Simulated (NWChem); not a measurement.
## Ionisation of C$_{3}$H$_{7}$O

```xyz
11

C      1.3018    -0.6544     0.1298
C      0.0138    -0.0016    -0.2130
C     -1.2911    -0.6332     0.1246
O      0.0804     1.3635    -0.1536
H      1.5215    -0.6037     1.2176
H      1.2956    -1.7164    -0.1563
H      2.1362    -0.1568    -0.3881
H     -2.1256    -0.1644    -0.4272
H     -1.5347    -0.5524     1.2067
H     -1.2912    -1.7032    -0.1301
H     -0.7923     1.7246    -0.3423
```
Charge 0, spin multiplicity 2.

The numbers come from NWChem runs, not from measurements. All single points use one geometry, from UPBE0/def2-SVP, a minimum by its harmonic frequencies. It is one conformer; others weren't searched.

Basis set: def2-TZVP. −ε marks an orbital energy of the parent.

B3LYP has NWChem's definition, with VWN1-RPA local correlation. The structure started from a generated list of species. The stability of the SCF solutions was not checked.

**Question.** Order these methods by the first vertical ionisation energy they give, lowest first: −ε(alpha HOMO) of PBE, −ε(alpha HOMO) of BHandHLYP, −ε(alpha HOMO) of BLYP, −ε(alpha HOMO) of B3LYP, G0W0@PBE.

**Answer.** −ε(alpha HOMO) of BLYP (3.06 eV), −ε(alpha HOMO) of PBE (3.17 eV), −ε(alpha HOMO) of B3LYP (4.31 eV), −ε(alpha HOMO) of BHandHLYP (5.88 eV), G0W0@PBE (6.09 eV)
